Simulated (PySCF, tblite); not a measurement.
# C₉H₅F₃S₂: excited states

Aim: compute the excited states of C₉H₅F₃S₂ (`FC(F)(F)c1ccc(-c2cccs2)s1`).

Computed with tblite 0.8.0 and PySCF 2.14.0 and routines of our own; the level stands in each step. Atoms count from 0.

## (1) The starting structure

19 atoms, charge 0, multiplicity 1; geometry from: force field or distance geometry start.

## (2) Geometry optimisation with GFN2-xTB

What the job is given:

```
{"job": {"kind": "relax", "xc": "GFN2-xTB", "basis": "xTB"}, "charge": 0, "multiplicity": 1}
F     -3.776400    -1.919900     0.802800
C     -3.695400    -0.589200     0.505400
F     -3.937200     0.080500     1.666700
F     -4.712400    -0.302500    -0.345600
C     -2.367000    -0.237400    -0.062000
C     -2.091600     0.316000    -1.305500
C     -0.688000     0.518700    -1.507000
C      0.084600     0.117900    -0.418300
C      1.526400     0.164000    -0.276400
C      2.285800    -0.236400     0.808200
C      3.685500    -0.038300     0.602200
C      3.953200     0.510500    -0.624900
S      2.528400     0.787300    -1.517500
S     -0.928900    -0.505200     0.822400
H     -2.853200     0.576700    -2.029400
H     -0.277600     0.940100    -2.398900
H      1.879100    -0.655300     1.715200
H      4.453400    -0.291200     1.327900
H      4.921400     0.773000    -1.035800
```

Started as:

```console
$ OMP_NUM_THREADS=1 python excited_run.py task.json out
```

One launch serves the whole session: the jobs run in the order shown.

The program printed:

```text
step      E/eV     max force
  0   -1156.24800    1.441
  1   -1156.33742    0.516
  2   -1156.35694    0.326
  3   -1156.36534    0.223
  4   -1156.37198    0.167
  5   -1156.37644    0.195
  6   -1156.38158    0.189
  7   -1156.38554    0.149
  8   -1156.38799    0.108
  9   -1156.38931    0.077
 10   -1156.39019    0.068
 11   -1156.39088    0.069
 12   -1156.39143    0.063
 13   -1156.39180    0.041
 14   -1156.39200    0.029
 15   -1156.39209    0.027
 16   -1156.39214    0.023
 17   -1156.39219    0.017
 18   -1156.39222    0.013
 19   -1156.39225    0.014
 20   -1156.39228    0.017
 21   -1156.39231    0.021
 22   -1156.39235    0.018
 23   -1156.39237    0.016
 24   -1156.39240    0.014
 25   -1156.39242    0.017
 26   -1156.39245    0.017
 27   -1156.39247    0.011
 28   -1156.39248    0.010
```

The steps of the relaxation:

```tsv
step	energy from step 0 (eV)	largest force (eV/Å)
0	0.0000	1.4406
1	-0.0894	0.5161
2	-0.1089	0.3264
3	-0.1173	0.2228
4	-0.1240	0.1671
5	-0.1284	0.1950
6	-0.1336	0.1894
7	-0.1375	0.1494
8	-0.1400	0.1080
9	-0.1413	0.0773
10	-0.1422	0.0679
11	-0.1429	0.0692
12	-0.1434	0.0633
13	-0.1438	0.0411
14	-0.1440	0.0294
15	-0.1441	0.0269
16	-0.1441	0.0235
17	-0.1442	0.0175
18	-0.1442	0.0132
19	-0.1443	0.0142
20	-0.1443	0.0171
21	-0.1443	0.0209
22	-0.1444	0.0177
23	-0.1444	0.0160
24	-0.1444	0.0140
25	-0.1444	0.0173
26	-0.1445	0.0171
27	-0.1445	0.0110
28	-0.1445	0.0097
```

Distances of close pairs at the start and the end, largest changes first:

```tsv
bond	before (Å)	after (Å)	change (Å)
C5–C6	1.432	1.403	-0.030
C8–S12	1.713	1.741	+0.028
C9–C10	1.429	1.406	-0.023
C4–C5	1.389	1.366	-0.023
C7–C8	1.449	1.428	-0.021
C6–C7	1.394	1.373	-0.021
C7–S13	1.719	1.739	+0.020
F0–C1	1.366	1.347	-0.019
```

The next job starts from the end point, and lists it.

## (3) Infrared spectrum with GFN2-xTB

What the job is given:

```
{"job": {"kind": "ir", "xc": "GFN2-xTB", "basis": "xTB"}, "charge": 0, "multiplicity": 1}
F     -3.788182    -1.892213     0.785971
C     -3.661039    -0.583073     0.495521
F     -3.946101     0.073040     1.636842
F     -4.645629    -0.289255    -0.365970
C     -2.326913    -0.237807    -0.054808
C     -2.055161     0.311411    -1.275718
C     -0.681595     0.510030    -1.478288
C      0.086594     0.111446    -0.412050
C      1.507355     0.166805    -0.275666
C      2.270594    -0.232249     0.792150
C      3.647428    -0.033677     0.588942
C      3.924835     0.511890    -0.625321
S      2.509262     0.797498    -1.552018
S     -0.897383    -0.522967     0.873278
H     -2.817437     0.559144    -1.992119
H     -0.262943     0.930841    -2.374470
H      1.845676    -0.652136     1.686609
H      4.399836    -0.285631     1.313892
H      4.880999     0.766153    -1.037237
```

The program printed:

```text
mode    cm-1     km/mol
  1      13.7      0.02
  2      43.3      1.27
  3      56.3      0.03
  4      79.3      1.05
  5     131.4      0.97
  6     156.7      0.85
  7     225.8      2.25
  8     231.9      0.07
  9     334.7      3.58
 10     356.4      1.05
 11     359.9      4.17
 12     423.3     19.85
 13     429.9      1.35
 14     473.4      1.84
 15     506.8      3.44
 16     527.3      0.40
 17     567.4      2.27
 18     577.9      4.26
 19     591.6      9.65
 20     661.1     13.15
 21     706.8      1.21
 22     729.9      0.87
 23     735.3     18.26
 24     740.3     17.52
 25     803.2     17.12
 26     814.4      9.99
 27     842.6     43.55
 28     850.9      1.61
 29     851.7      1.36
 30     869.4      8.59
 31     971.8     58.09
 32    1017.6    307.14
 33    1049.4    206.78
 34    1071.0     39.70
 35    1077.2     10.92
 36    1090.6     29.88
 37    1172.5      0.18
 38    1184.0      3.20
 39    1216.5    191.28
 40    1225.5    209.12
 41    1325.8      3.38
 42    1361.2      2.59
 43    1440.1     28.95
 44    1464.1     87.16
 45    1530.2     22.14
 46    1565.6      1.12
 47    3128.4     12.80
 48    3135.8      7.21
 49    3139.6     11.65
 50    3144.7      4.37
 51    3167.5      2.40
```

The strongest bands and the atoms that carry them (share of the mass-weighted mode):

```tsv
cm⁻¹	km/mol	atoms
843	43.5	C11 41 %, C8 15 %, S12 14 %, C7 10 %
972	58.1	C4 39 %, C1 16 %, F3 11 %
1018	307.1	C1 74 %, F0 12 %, F2 12 %
1049	206.8	C1 66 %, F3 11 %
1071	39.7	H17 30 %, H16 15 %, H15 11 %, H18 10 %
1216	191.3	C1 23 %, C4 21 %, C7 14 %
1226	209.1	C1 22 %, C8 13 %, C4 13 %, C7 11 %
1464	87.2	C7 29 %, C4 18 %, C6 17 %, C5 14 %
```

## (4) Excited states: TDA wB97X-D/def2-SVP

Settings changed since step 3:

```diff
@@ -1,2 +1,2 @@
-{"job": {"kind": "ir", "xc": "GFN2-xTB", "basis": "xTB"}, "charge": 0, "multiplicity": 1}
+{"job": {"kind": "states", "xc": "wB97X-D", "basis": "def2-SVP", "tda": true, "soc": true, "nstates": 5, "ntriplets": 5, "nquad": 4}, "charge": 0, "multiplicity": 1}
 F     -3.788182    -1.892213     0.785971
```

With the program's defaults for keys left out, this is: TDA wB97X-D/def2-SVP excited states, vertical, gas phase, spin-orbit mean-field couplings.

The program printed:

```text
coarse grid: 19384 points
cycle   1  E = -1440.5531023884  dE =  3.375e+00  |g| = 1.009e+00  |ddm| = 5.485e+00
cycle   2  E = -1440.5357841079  dE =  1.732e-02  |g| = 1.157e+00  |ddm| = 1.718e+00
cycle   3  E = -1440.7565413286  dE = -2.208e-01  |g| = 7.175e-02  |ddm| = 8.807e-01
cycle   4  E = -1440.7574758958  dE = -9.346e-04  |g| = 4.527e-02  |ddm| = 1.348e-01
cycle   5  E = -1440.7579699133  dE = -4.940e-04  |g| = 1.388e-02  |ddm| = 6.414e-02
cycle   6  E = -1440.7580199814  dE = -5.007e-05  |g| = 3.951e-03  |ddm| = 2.034e-02
cycle   7  E = -1440.7580247074  dE = -4.726e-06  |g| = 1.512e-03  |ddm| = 6.624e-03
final grid: 186040 points
cycle   8  E = -1440.9263489264  dE = -1.492e-04  |g| = 9.427e-03  |ddm| = 6.699e-02
cycle   9  E = -1440.9263528502  dE = -3.924e-06  |g| = 8.659e-03  |ddm| = 1.831e-02
cycle  10  E = -1440.9263659207  dE = -1.307e-05  |g| = 9.924e-04  |ddm| = 7.762e-03
cycle  11  E = -1440.9263661401  dE = -2.194e-07  |g| = 3.528e-04  |ddm| = 1.433e-03
cycle  12  E = -1440.9263661718  dE = -3.178e-08  |g| = 1.465e-04  |ddm| = 6.068e-04
cycle  13  E = -1440.9263661782  dE = -6.313e-09  |g| = 3.441e-05  |ddm| = 2.138e-04
cycle  14  E = -1440.9263661788  dE = -5.980e-10  |g| = 2.073e-05  |ddm| = 8.073e-05
converged SCF energy = -1440.9263661788

Singlet excitations
state   eV       nm        f     d(h-e)  d(exc)  Lambda  PR(NTO)  |dmu|/D   mu/D   main configurations
  1   4.3964   282.0   0.66271   0.413   3.504   0.812   1.105    1.296    4.752   H->L 0.94
  2   5.4695   226.7   0.00045   0.285   3.462   0.668   1.416    0.910    4.369   H-1->L 0.74, H->L+1 0.10, H-2->L 0.08
  3   5.6675   218.8   0.12227   0.452   3.317   0.700   1.512    1.411    4.850   H-2->L 0.68, H-1->L 0.11, H->L+4 0.10
  4   5.9029   210.0   0.00038   1.224   3.290   0.385   1.021    3.437    6.892   H->L+2 0.92
  5   6.0983   203.3   0.00021   1.078   3.251   0.433   1.037                     H->L+3 0.93

Triplet excitations (Tamm-Dancoff)
state   eV     d(h-e)  d(exc)  Lambda  PR(NTO)   main configurations
  1   2.6775   0.110   3.217   0.820   1.141   H->L 0.92
  2   4.0513   0.064   2.631   0.791   2.039   H->L+1 0.53, H-3->L 0.40
  3   4.2402   0.026   3.009   0.656   1.268   H-1->L 0.68, H-2->L 0.19
  4   4.3867   0.287   2.946   0.681   1.417   H-2->L 0.66, H-1->L 0.15, H-1->L+1 0.14
  5   5.6305   0.080   2.677   0.795   2.134   H->L+4 0.60, H-3->L+1 0.22
S1 - T1 = 1.7189 eV

Spin-orbit couplings |<S|Hso|T>| (cm-1)
             T1       T2       T3       T4       T5
S0        0.608    0.274    0.770    0.614    1.441
S1        0.014    0.139    0.385    0.499    0.580
S2        0.370    0.362    0.049    0.040    0.089
S3        0.429    0.320    0.125    0.150    0.013
S4       43.250   18.702    2.915    4.396    4.059
S5       30.510   30.081    3.627    6.268    7.302
T1 sublevels (cm-1): 0.000 0.104 0.105   radiative rates (1/s): 0.326 1.31e-06 0.000993
```

It took 80 s on 1 thread of Intel Xeon Platinum 8488C, shared host; peak memory 1.1 GiB.

From this job:

```tsv
quantity	value
S1 less T1	1.72 eV
```

## (5) What came out

| quantity | value |
| --- | --- |
| strongest single infrared mode (GFN2-xTB) | 1018 cm⁻¹, 307 km/mol |
| zero-point energy (GFN2-xTB) | 71.7 kcal/mol |
| S1 less T1 (step 4, TDA wB97X-D/def2-SVP) | 1.72 eV |

What this shows: No mode is imaginary among the 51: a minimum at this level. The strongest single mode, at 1018 cm⁻¹, moves mainly C1. GFN2-xTB is a fitted tight-binding method: band positions and strengths are rough. Its intensities can rank the bands wrongly. In step 4, the number of triplets below S1 is 4, and the largest singlet-triplet spin-orbit coupling is S4–T1, 43.25 cm⁻¹.
